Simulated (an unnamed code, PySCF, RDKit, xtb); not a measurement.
# Solving InSi2H4OF, step by step, part 2 of 2

Only the formula InSi2H4OF is given. Aim: find the structure of lowest free energy at 298.15 K, then its properties.

xtb, the unnamed code and PySCF; isolated molecules.

## Step 11: c763a at MP2/def2-TZVPP

File input.yaml:

```yaml
crystal:
  periodic: [false, false, false]
  atoms:
    - symbol: F
      position_ang: [-0.600870, 0.233077, -1.275187]
    - symbol: In
      position_ang: [-3.757400, 0.557107, -3.537409]
    - symbol: O
      position_ang: [-3.070076, -0.616098, -1.950306]
    - symbol: Si
      position_ang: [-1.842313, -0.784793, -0.870783]
    - symbol: Si
      position_ang: [-2.566466, -0.124494, 1.269472]
    - symbol: H
      position_ang: [-1.258924, -2.173879, -0.901962]
    - symbol: H
      position_ang: [-1.474966, -0.191993, 2.306775]
    - symbol: H
      position_ang: [-3.065532, 1.297925, 1.207238]
    - symbol: H
      position_ang: [-3.708007, -0.993275, 1.733391]
basis:
  gaussian: {orbitals: def2-TZVPP}
correlation: {method: mp2, frozen_orbitals: {In: 4, F: 1, O: 1, Si: 5, H: 0}}
```

Run with:

```bash
dft run input.yaml --threads 2 --pin off --max-ram 4350MiB --events-out events.jsonl --progress --plain --runs-dir runs
```

Output, cut to the lines that bear on the results:

```text
Warning: RAYON_NUM_THREADS=2 ignored (pool sized by the plan → 2); use --threads N
Functional definition: HF
  name "HF"
[...]
1687 factors; integrals over basis functions are off by at most 8.5e-4 eV
[...]
mean field -25686.84291442 eV, -943.9740659376 hartree, gradient 5.0e-6 eV, S^2 0.000000; 0 other end points of the search recorded, 0 dependent functions left out
16 core orbitals not correlated: weight in the atoms' cores, before any rotation towards them, 1.000 or more for the frozen orbitals, at most 0.000 for the correlated occupied ones
reference -25686.84291442 eV, -943.9740659376 hartree; 19, 19 occupied and 217, 217 virtual orbitals, 1687 factors
second order -27.20572434 eV of doubles, -0.00000000 eV of singles
Total energy: -25714.04863876 eV, -944.9738578662 hartree
```

Run time: 8.4 s. Hardware: 2 threads of Arm Neoverse V2, shared host; peak memory 0.68 GiB.

## Step 12: c536b at CCSD(T)/def2-SVP

File input.yaml:

```yaml
crystal:
  periodic: [false, false, false]
  atoms:
    - {symbol: F, position_ang: [-1.434350, -1.880613, 0.895242]}
    - {symbol: In, position_ang: [-1.419224, -0.710277, 3.294024]}
    - {symbol: O, position_ang: [0.203955, 0.075536, 0.106236]}
    - {symbol: Si, position_ang: [0.256090, 0.914207, 1.638904]}
    - {symbol: Si, position_ang: [-0.573527, -1.264750, -0.412489]}
    - {symbol: H, position_ang: [1.741407, 1.047052, 1.936718]}
    - {symbol: H, position_ang: [-0.148107, 2.340052, 1.296631]}
    - {symbol: H, position_ang: [-1.599871, -0.968605, -1.460363]}
    - {symbol: H, position_ang: [0.368261, -2.353495, -0.820045]}
basis:
  gaussian: {orbitals: def2-SVP}
magnetization: {spin_polarized: false, initial_magnetization: 0}
correlation: {method: ccsd_t, frozen_orbitals: {In: 4, F: 1, O: 1, Si: 5, H: 0}}
```

Run with:

```bash
dft run input.yaml --threads 2 --pin off --max-ram 4350MiB --events-out events.jsonl --progress --plain --runs-dir runs
```

Output, cut to the lines that bear on the results:

```text
Warning: RAYON_NUM_THREADS=2 ignored (pool sized by the plan → 2); use --threads N
[... 2 set-up lines as earlier in the session ...]
[...]
1129 factors; integrals over basis functions are off by at most 1.1e-3 eV
[...]
mean field -25674.68162354 eV, -943.5271467408 hartree, gradient 2.1e-6 eV, S^2 0.000000; 0 other end points of the search recorded, 0 dependent functions left out
16 core orbitals not correlated: weight in the atoms' cores, before any rotation towards them, 1.000 or more for the frozen orbitals, at most 0.000 for the correlated occupied ones
reference -25674.68162354 eV, -943.5271467408 hartree; 19, 19 occupied and 75, 75 virtual orbitals, 1129 factors
second order -17.02882849 eV of doubles, -0.00000000 eV of singles
cycle   1  -17.66668958 eV  change   -6.4e-1 eV  update   1.2e-1
[...]
cycle  10  -18.37212630 eV  change   -1.9e-5 eV  update   2.9e-5
perturbative correction -0.43771932 eV, -0.0160858883 hartree
Total energy: -25693.49146916 eV, -944.2183958178 hartree
```

It took 15 s on 2 threads of Arm Neoverse V2, shared host.

## Step 13: Putting it together

Energies in kcal/mol from c763a; G adds the thermal terms to the CCSD(T)/def2-SVP + MP2/def2-TZVPP - MP2/def2-SVP energy. The columns left of the relaxed level are at the tight-binding geometries.

| label | SMILES | spin | GFN2-xTB | HF/STO-3G | r2SCAN-D4/def2-SVP | PBE-D3(BJ)/def2-SVP | HF/def2-SVP | MP2/def2-SVP | CCSD(T)/def2-SVP + MP2/def2-TZVPP - MP2/def2-SVP | G | share at equilibrium | T1 |
| --- | --- | --- | --- | --- | --- | --- | --- | --- | --- | --- | --- | --- |
| c763a | [F][SiH]([SiH3])[O][In] ‡ | singlet | 0.0 | 0.0 | 0.0 | 0.0 | 0.0 | 0.0 | 0.0 | 0.0 | 100.0 % | 0.015 |
| c536b | [F][SiH2][O][SiH2][In] ‡ | singlet | 0.1 | 17.5 | 7.8 | 4.6 | 2.2 | 4.7 | 4.8 | 6.3 | < 0.1 % | 0.013 |
| c345a | [F][SiH2][SiH2][O][In] ‡ | singlet | -6.0 | 3.1 | 5.0 | 5.3 | 8.8 | 6.9 | 8.1 | 9.9 | < 0.1 % | 0.015 |

‡ marks the bonded skeleton alone, with all bonds drawn single: no Lewis structure was assigned that passes a check against the bond lengths.

Lowest found: c763a, `[F][SiH]([SiH3])[O][In]` ‡, a singlet of point group C1. Bond lengths: In2–O3 2.090 Å, F1–Si4 1.656 Å, O3–Si4 1.644 Å, Si4–Si5 2.354 Å, Si4–H6 1.507 Å, Si5–H7 1.507 Å, Si5–H8 1.509 Å, Si5–H9 1.508 Å. Some angles: In2–O3–Si4 143.3°, F1–Si4–O3 109.7°, F1–Si4–Si5 106.3°, O3–Si4–Si5 109.8°, F1–Si4–H6 105.7°, O3–Si4–H6 111.7°, Si5–Si4–H6 113.4°, Si4–Si5–H7 113.0°, Si4–Si5–H8 109.2°, Si4–Si5–H9 110.6°.

```xyz
9

F    -0.6009    0.2331   -1.2752
In   -3.7574    0.5571   -3.5374
O    -3.0701   -0.6161   -1.9503
Si   -1.8423   -0.7848   -0.8708
Si   -2.5665   -0.1245    1.2695
H    -1.2589   -2.1739   -0.9020
H    -1.4750   -0.1920    2.3068
H    -3.0655    1.2979    1.2072
H    -3.7080   -0.9933    1.7334
```

‡ marks the bonded skeleton alone, with all bonds drawn single: no Lewis structure was assigned that passes a check against the bond lengths.

## Step 14: Density, orbitals and dipole (PBE0/def2-TZVPD)

File input.yaml:

```yaml
crystal:
  periodic: [false, false, false]
  atoms:
    - {symbol: F, position_ang: [-0.600870, 0.233077, -1.275187]}
    - {symbol: In, position_ang: [-3.757400, 0.557107, -3.537409]}
    - {symbol: O, position_ang: [-3.070076, -0.616098, -1.950306]}
    - {symbol: Si, position_ang: [-1.842313, -0.784793, -0.870783]}
    - {symbol: Si, position_ang: [-2.566466, -0.124494, 1.269472]}
    - {symbol: H, position_ang: [-1.258924, -2.173879, -0.901962]}
    - {symbol: H, position_ang: [-1.474966, -0.191993, 2.306775]}
    - {symbol: H, position_ang: [-3.065532, 1.297925, 1.207238]}
    - {symbol: H, position_ang: [-3.708007, -0.993275, 1.733391]}
basis:
  gaussian: {orbitals: def2-TZVPD}
hamiltonian: {xc: {name: PBE0}}
output: {forces: true, orbitals: {seedname: orbitals}}
```

Run with:

```bash
dft run input.yaml --threads 2 --pin off --max-ram 4350MiB --events-out events.jsonl --progress --plain --runs-dir runs
```

Output, cut to the lines that bear on the results:

```text
Warning: RAYON_NUM_THREADS=2 ignored (pool sized by the plan → 2); use --threads N
Functional definition: PBE0
  name "PBE0"
[...]
1690 factors; their error is unknown
[...]
mean field -25753.59630154 eV, -946.4272076672 hartree, gradient 2.4e-5 eV, S^2 0.000000; 0 other end points of the search recorded, 0 dependent functions left out
[...]
reference -25753.59634890 eV, -946.4272094073 hartree; 35, 35 occupied and 223, 223 virtual orbitals, 1690 factors
[...]
Atom 4 at    -2.566466    -0.124494     1.269472 Å, force    -0.070790     0.100475     0.237777 eV/Å
Atom 5 at    -1.258924    -2.173879    -0.901962 Å, force    -0.081847     0.321650    -0.036725 eV/Å
Atom 6 at    -1.474966    -0.191993     2.306775 Å, force    -0.220010     0.004447    -0.214511 eV/Å
Atom 7 at    -3.065532     1.297925     1.207238 Å, force     0.098010    -0.287558     0.017363 eV/Å
Atom 8 at    -3.708007    -0.993275     1.733391 Å, force     0.240958     0.166326    -0.101462 eV/Å
Dipole moment:    -0.472950     0.182290    -0.583068 e Å
```

Run time: 14 s. Hardware: 2 threads of Arm Neoverse V2, shared host; peak memory 0.92 GiB.

## Step 15: Frequencies after a tight-binding relaxation (GFN2-xTB)

File start.xyz:

```xyz
9
c763a
F     -0.600870     0.233077    -1.275187
In    -3.757400     0.557107    -3.537409
O     -3.070076    -0.616098    -1.950306
Si    -1.842313    -0.784793    -0.870783
Si    -2.566466    -0.124494     1.269472
H     -1.258924    -2.173879    -0.901962
H     -1.474966    -0.191993     2.306775
H     -3.065532     1.297925     1.207238
H     -3.708007    -0.993275     1.733391
```

Run with:

```bash
xtb start.xyz --gfn 2 --ohess tight
```

Output, cut to the lines that bear on the results:

```text
[...]
         ::                     SUMMARY                     ::
         :::::::::::::::::::::::::::::::::::::::::::::::::::::
         :: total energy             -15.709646538804 Eh    ::
         :: gradient norm              0.000234357483 Eh/a0 ::
         :: HOMO-LUMO gap              4.309120924174 eV    ::
         ::.................................................::
         :: SCC energy               -15.778617305807 Eh    ::
         :: -> isotropic ES            0.080798029811 Eh    ::
         :: -> anisotropic ES          0.002626697425 Eh    ::
         :: -> anisotropic XC         -0.000433511606 Eh    ::
         :: -> dispersion             -0.007287001654 Eh    ::
         :: repulsion energy           0.068970767003 Eh    ::
         :: add. restraining           0.000000000000 Eh    ::
         :: total charge              -0.000000000000 e     ::
         :::::::::::::::::::::::::::::::::::::::::::::::::::::
[...]
          | TOTAL ENERGY              -15.709646538803 Eh   |
          | TOTAL ENTHALPY            -15.662096576608 Eh   |
          | TOTAL FREE ENERGY         -15.707613051387 Eh   |
          | GRADIENT NORM               0.000234204082 Eh/α |
[...]
```

## Step 16: Electronic excitations (TD-CAM-B3LYP/def2-SVPD)

An in-house driver calls PySCF's response routines at TD-CAM-B3LYP/def2-SVPD; it has no typed input.

Output:

```text
coarse grid: 41280 points
cycle   1  E = -941.2676268241  dE = -1.625e+01  |g| = 2.669e+00  |ddm| = 1.422e+01
cycle   2  E = -847.4945355879  dE =  9.377e+01  |g| = 1.017e+01  |ddm| = 3.888e+01
cycle   3  E = -944.3192025951  dE = -9.682e+01  |g| = 1.652e+00  |ddm| = 3.762e+01
cycle   4  E = -946.2915210938  dE = -1.972e+00  |g| = 4.849e-01  |ddm| = 5.579e+00
cycle   5  E = -946.3676871003  dE = -7.617e-02  |g| = 2.131e-01  |ddm| = 1.088e+00
cycle   6  E = -946.3744575535  dE = -6.770e-03  |g| = 1.221e-01  |ddm| = 2.741e-01
cycle   7  E = -946.3774271114  dE = -2.970e-03  |g| = 2.158e-02  |ddm| = 1.302e-01
cycle   8  E = -946.3775327662  dE = -1.057e-04  |g| = 1.139e-02  |ddm| = 3.764e-02
cycle   9  E = -946.3775692241  dE = -3.646e-05  |g| = 3.113e-03  |ddm| = 1.605e-02
cycle  10  E = -946.3775727995  dE = -3.575e-06  |g| = 8.195e-04  |ddm| = 6.802e-03
final grid: 82200 points
cycle  11  E = -946.3775324634  dE = -2.931e-07  |g| = 5.770e-04  |ddm| = 3.523e-03
cycle  12  E = -946.3775324698  dE = -6.395e-09  |g| = 6.204e-04  |ddm| = 1.794e-03
cycle  13  E = -946.3775325339  dE = -6.406e-08  |g| = 1.500e-04  |ddm| = 6.159e-04
cycle  14  E = -946.3775325383  dE = -4.420e-09  |g| = 2.670e-05  |ddm| = 1.737e-04
cycle  15  E = -946.3775325385  dE = -1.896e-10  |g| = 1.679e-05  |ddm| = 5.305e-05
converged SCF energy = -946.3775325385

Static polarisability (au): isotropic 100.633, principal 84.244 94.560 123.094

Singlet excitations
state   eV       nm        f      main configurations
  1   5.1188    242.2   0.07977   H->L 0.69, H-1->L 0.21
  2   5.1739    239.6   0.11001   H->L+1 0.51, H-1->L+1 0.27, H-1->L 0.16
  3   5.2639    235.5   0.08234   H-1->L+1 0.67, H->L+1 0.15, H-1->L 0.10
  4   5.4134    229.0   0.11573   H-1->L 0.49, H->L+1 0.22, H->L 0.21
  5   6.3282    195.9   0.05119   H->L+2 0.54, H->L+3 0.19
  6   6.4887    191.1   0.05148   H-2->L 0.62, H-2->L+1 0.20
  7   6.5325    189.8   0.04583   H->L+4 0.63, H->L+3 0.10, H->L+5 0.09
  8   6.6105    187.6   0.05554   H-2->L+1 0.46, H-1->L+2 0.21, H-2->L 0.16

Triplet excitations (Tamm-Dancoff, eV): 3.7888 3.8041 5.0291
```

The roots found:

```
excited state  energy (eV)  strength
            1        5.119    0.0798
            2        5.174    0.1100
            3        5.264    0.0823
            4        5.413    0.1157
            5        6.328    0.0512
            6        6.489    0.0515
            7        6.532    0.0458
            8        6.611    0.0555
```

## Step 17: The cation at the same geometry (PBE0/def2-TZVPD)

File input.yaml:

```yaml
crystal:
  periodic: [false, false, false]
  atoms:
    - symbol: F
      position_ang: [-0.600870, 0.233077, -1.275187]
    - symbol: In
      position_ang: [-3.757400, 0.557107, -3.537409]
    - symbol: O
      position_ang: [-3.070076, -0.616098, -1.950306]
    - symbol: Si
      position_ang: [-1.842313, -0.784793, -0.870783]
    - symbol: Si
      position_ang: [-2.566466, -0.124494, 1.269472]
    - symbol: H
      position_ang: [-1.258924, -2.173879, -0.901962]
    - symbol: H
      position_ang: [-1.474966, -0.191993, 2.306775]
    - symbol: H
      position_ang: [-3.065532, 1.297925, 1.207238]
    - symbol: H
      position_ang: [-3.708007, -0.993275, 1.733391]
basis:
  gaussian:
    orbitals: def2-TZVPD
total_charge: 1
magnetization:
  spin_polarized: true
  initial_magnetization: 1
hamiltonian:
  xc: pbe0
```

Run with:

```bash
dft run input.yaml --threads 2 --pin off --max-ram 4350MiB --events-out events.jsonl --progress --plain --runs-dir runs
```

Output, cut to the lines that bear on the results:

```text
Warning: RAYON_NUM_THREADS=2 ignored (pool sized by the plan → 2); use --threads N
[... 2 set-up lines as earlier in the session ...]
[...]
1690 factors; their error is unknown
[...]
mean field -25744.56224937 eV, -946.0952123734 hartree, gradient 9.0e-6 eV, S^2 0.759530; 3 other end points of the search recorded, 0 dependent functions left out
reference -25744.56229370 eV, -946.0952140025 hartree; 35, 34 occupied and 223, 224 virtual orbitals, 1690 factors
Total energy: -25744.56229370 eV, -946.0952140025 hartree
```

It took 41 s on 2 threads of Arm Neoverse V2, shared host; peak memory 1.2 GiB.

Difference from the parent: 9.03 eV.

## Step 18: The anion at the same geometry (PBE0/def2-TZVPD)

File input.yaml:

```yaml
crystal:
  periodic: [false, false, false]
  atoms:
    - {symbol: F, position_ang: [-0.600870, 0.233077, -1.275187]}
    - {symbol: In, position_ang: [-3.757400, 0.557107, -3.537409]}
    - {symbol: O, position_ang: [-3.070076, -0.616098, -1.950306]}
    - {symbol: Si, position_ang: [-1.842313, -0.784793, -0.870783]}
    - {symbol: Si, position_ang: [-2.566466, -0.124494, 1.269472]}
    - {symbol: H, position_ang: [-1.258924, -2.173879, -0.901962]}
    - {symbol: H, position_ang: [-1.474966, -0.191993, 2.306775]}
    - {symbol: H, position_ang: [-3.065532, 1.297925, 1.207238]}
    - {symbol: H, position_ang: [-3.708007, -0.993275, 1.733391]}
basis:
  gaussian:
    orbitals: def2-TZVPD
total_charge: -1
magnetization:
  spin_polarized: true
  initial_magnetization: 1
hamiltonian:
  xc: pbe0
scf:
  lower_state_search: "off"
```

Run with:

```bash
dft run input.yaml --threads 2 --pin off --max-ram 4350MiB --events-out events.jsonl --progress --plain --runs-dir runs
```

Output, cut to the lines that bear on the results:

```text
Warning: RAYON_NUM_THREADS=2 ignored (pool sized by the plan → 2); use --threads N
[... 2 set-up lines as earlier in the session ...]
[...]
1690 factors; their error is unknown
[...]
mean field -25753.93961178 eV, -946.4398240858 hartree, gradient 2.4e-6 eV, S^2 0.753907; 0 other end points of the search recorded, 0 dependent functions left out
reference -25753.93966224 eV, -946.4398259400 hartree; 36, 35 occupied and 222, 223 virtual orbitals, 1690 factors
Total energy: -25753.93966224 eV, -946.4398259400 hartree
Checks for a lower state left out: stability, starts, cluster_reference, orbital_swaps, neighbouring_geometries, increment
```

Wall time 22 s (2 threads of Arm Neoverse V2, shared host); peak memory 1.1 GiB.

Parent less the species with the added electron: 0.34 eV.

## Step 19: The triplet at the same geometry (PBE0/def2-TZVPD)

input.yaml, as its differences from that of step 18:

```diff
@@ -15,9 +15,6 @@
     orbitals: def2-TZVPD
-total_charge: -1
 magnetization:
   spin_polarized: true
-  initial_magnetization: 1
+  initial_magnetization: 2
 hamiltonian:
-  xc: pbe0
-scf:
-  lower_state_search: "off"
+  xc: {name: PBE0}
```

Run with:

```bash
dft run input.yaml --threads 2 --pin off --max-ram 4350MiB --events-out events.jsonl --progress --plain --runs-dir runs
```

Output, cut to the lines that bear on the results:

```text
Warning: RAYON_NUM_THREADS=2 ignored (pool sized by the plan → 2); use --threads N
[... 2 set-up lines as earlier in the session ...]
[...]
1690 factors; their error is unknown
[...]
mean field -25749.88923538 eV, -946.2909754985 hartree, gradient 6.7e-6 eV, S^2 2.004665; 5 other end points of the search recorded, 0 dependent functions left out
reference -25749.88928537 eV, -946.2909773357 hartree; 36, 34 occupied and 222, 224 virtual orbitals, 1690 factors
Total energy: -25749.88928537 eV, -946.2909773357 hartree
```

Wall time 2.1 min (2 threads of Arm Neoverse V2, shared host); peak memory 1.7 GiB.

It lies 3.71 eV above the singlet.

## Step 20: Results

The summary covers parts 1 to 2.

| quantity | value |
| --- | --- |
| lowest structure found | [F][SiH]([SiH3])[O][In] ‡, singlet, C1 |
| next finalist | [F][SiH2][O][SiH2][In] ‡, singlet, 6.3 kcal/mol higher in G |
| share at equilibrium, among the finalists | 100.0 % |
| funnel | 111 starts, 67 minima at GFN2-xTB, 11 screening runs, 3 rescued, 5 relaxed, 3 ranked |
| harmonic wavenumbers, lowest and highest (PBE-D3(BJ)/def2-SVP) | 22 and 2158 cm⁻¹ |
| rotational constants, same geometry | 0.1167, 0.0202, 0.01847 cm⁻¹ |
| dipole moment (PBE0/def2-TZVPD) | 3.71 D |
| HOMO energy (PBE0/def2-TZVPD) | -7.32 eV |
| LUMO energy (PBE0/def2-TZVPD) | -1.78 eV |
| HOMO–LUMO gap (PBE0/def2-TZVPD) | 5.54 eV |
| lowest excitation (TD-CAM-B3LYP/def2-SVPD) | 5.12 eV (f = 0.080) |
| strongest of the states computed, same level | 5.41 eV (f = 0.116) |
| lowest triplet excitation, same level, Tamm-Dancoff | 3.79 eV |
| vertical ionisation energy | 9.03 eV |
| vertical electron affinity | 0.34 eV |
| vertical triplet less singlet | +3.71 eV |

In words: The lowest structure found is `[F][SiH]([SiH3])[O][In]` ‡. Among the finalists first place is clear (6.3 kcal/mol); structures outside the list aren't covered. r2SCAN-D4/def2-SVP, PBE-D3(BJ)/def2-SVP, HF/def2-SVP and MP2/def2-SVP already put its bonding pattern lowest among the structures in one piece; GFN2-xTB favours the singlet [F][SiH2][SiH2][O][In] ‡; HF/STO-3G favours the singlet [F][SiH2][SiH2][O][In] ‡ (c248b, not a finalist). Spin-orbit coupling, which matters for elements this heavy, is left out. 2 minima inside the window were never screened. The search is not exhaustive (a finite list of starts, one conformer a finalist), so a lower isomer can't be ruled out. Patterns outside the rules of the enumeration were met only by chance.

‡ marks the bonded skeleton alone, with all bonds drawn single: no Lewis structure was assigned that passes a check against the bond lengths.
